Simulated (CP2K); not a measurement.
# How the settings of CP2K move a run on YSb

Simulated with CP2K 2026.2. This is a test of settings. The cell was built from a prototype and was relaxed with r2SCAN in plane waves (unnamed code). Not every such cell is a known phase. All runs are without spin polarisation.

It is cubic, F-43m (No. 216); a = 6.937 Å in the conventional setting, 41.72 Å³ an atom. Y has 4 Sb at 3.00 Å; Sb has 4 Y at 3.00 Å.

The base run uses PBE in the SZV-MOLOPT-SR basis.

```
&GLOBAL
 PROJECT run
 RUN_TYPE ENERGY_FORCE
 PRINT_LEVEL LOW
&END GLOBAL
&FORCE_EVAL
 METHOD QS
 STRESS_TENSOR ANALYTICAL
 &DFT
  BASIS_SET_FILE_NAME BASIS_MOLOPT
  POTENTIAL_FILE_NAME GTH_POTENTIALS
  &QS
   EXTRAPOLATION USE_GUESS
  &END QS
  &MGRID
   CUTOFF 350
   REL_CUTOFF 50
  &END MGRID
  &XC
   &XC_FUNCTIONAL PBE
   &END XC_FUNCTIONAL
  &END XC
  &KPOINTS
   SCHEME MONKHORST-PACK 5 5 5
   SYMMETRY F
   FULL_GRID F
  &END KPOINTS
  &SCF
   ADDED_MOS 8
   EPS_SCF 1e-6
   MAX_SCF 80
   &DIAGONALIZATION
   &END DIAGONALIZATION
   &MIXING
    METHOD BROYDEN_MIXING
    ALPHA 0.3
   &END MIXING
   &SMEAR
    METHOD FERMI_DIRAC
    ELECTRONIC_TEMPERATURE [K] 232
   &END SMEAR
   &PRINT
    &ITERATION_INFO
    &END ITERATION_INFO
   &END PRINT
  &END SCF
  &PRINT
   &BAND_STRUCTURE
    FILE_NAME bands.bs
    ADDED_MOS 6
    &KPOINT_SET
     UNITS B_VECTOR
     SPECIAL_POINT 0.00000000 0.00000000 0.00000000
     NPOINTS 0
    &END KPOINT_SET
    &KPOINT_SET
     UNITS B_VECTOR
     SPECIAL_POINT -0.50000000 -0.50000000 0.00000000
     NPOINTS 0
    &END KPOINT_SET
    &KPOINT_SET
     UNITS B_VECTOR
     SPECIAL_POINT -0.37500000 -0.37500000 0.25000000
     NPOINTS 0
    &END KPOINT_SET
    &KPOINT_SET
     UNITS B_VECTOR
     SPECIAL_POINT -0.37500000 0.00000000 0.37500000
     NPOINTS 0
    &END KPOINT_SET
    &KPOINT_SET
     UNITS B_VECTOR
     SPECIAL_POINT 0.00000000 0.00000000 0.50000000
     NPOINTS 0
    &END KPOINT_SET
    &KPOINT_SET
     UNITS B_VECTOR
     SPECIAL_POINT -0.50000000 -0.25000000 0.25000000
     NPOINTS 0
    &END KPOINT_SET
    &KPOINT_SET
     UNITS B_VECTOR
     SPECIAL_POINT 0.00000000 0.50000000 0.50000000
     NPOINTS 0
    &END KPOINT_SET
   &END BAND_STRUCTURE
  &END PRINT
 &END DFT
 &SUBSYS
  &CELL
   A 4.90485986 0.00000000 0.00000000
   B 2.45242993 4.24773324 0.00000000
   C 2.45242993 1.41591108 4.00480130
  &END CELL
  &COORD
   SCALED
   Y -0.00000000 0.00000000 0.00000000
   Sb 0.25000000 0.25000000 0.25000000
  &END COORD
  &KIND Y
   BASIS_SET SZV-MOLOPT-SR-GTH
   POTENTIAL GTH-PBE
  &END KIND
  &KIND Sb
   BASIS_SET SZV-MOLOPT-SR-GTH
   POTENTIAL GTH-PBE
  &END KIND
 &END SUBSYS
 &PRINT
  &STRESS_TENSOR
  &END STRESS_TENSOR
  &FORCES
  &END FORCES
 &END PRINT
&END FORCE_EVAL
```

Command: `cp2k.psmp -i run.inp`. It took 5.5 s on 2 threads of Arm Neoverse V1, with other jobs on the host, peak memory 0.24 GiB.

It converged with a gap of 1.43 eV and a pressure of -2.26 GPa (positive in compression). 

Each further run moved one setting: EPS_SCF (SCF threshold); CUTOFF (density grid cutoff in Ry); REL_CUTOFF (grid cutoff relative to the Gaussians, in Ry); XC_FUNCTIONAL (functional, with the PBE potentials kept). Changes are from the base run, which isn't itself converged in every setting; energies of another Hamiltonian, functional, basis or charge aren't compared, and those at a high electronic temperature are mostly its entropy term. CP2K's gap is over the listed points.

```csv
setting,how it ended,gap change (eV),energy change (meV/atom),pressure change (GPa),time (s)
EPS_SCF = 1e-4,converged,0.00,0.0,0.00,4.5
CUTOFF = 1000,converged,0.00,0.0,0.00,10
REL_CUTOFF = 30,converged,0.00,0.1,0.00,4.6
XC_FUNCTIONAL = BP,converged,-0.01,–,0.20,5.3
REL_CUTOFF = 80,converged,0.00,0.0,0.00,6.5
EPS_SCF = 1e-2 (poor on purpose),converged,0.00,0.9,0.25,2.1
```

EPS_SCF = 1e-4 changes nothing that matters here. CUTOFF = 1000 changes nothing that matters here. REL_CUTOFF = 30 changes nothing that matters here. REL_CUTOFF = 80 changes nothing that matters here.

No spin-orbit coupling is included; it can move band edges with weight on the heavy atoms by tenths of an eV.
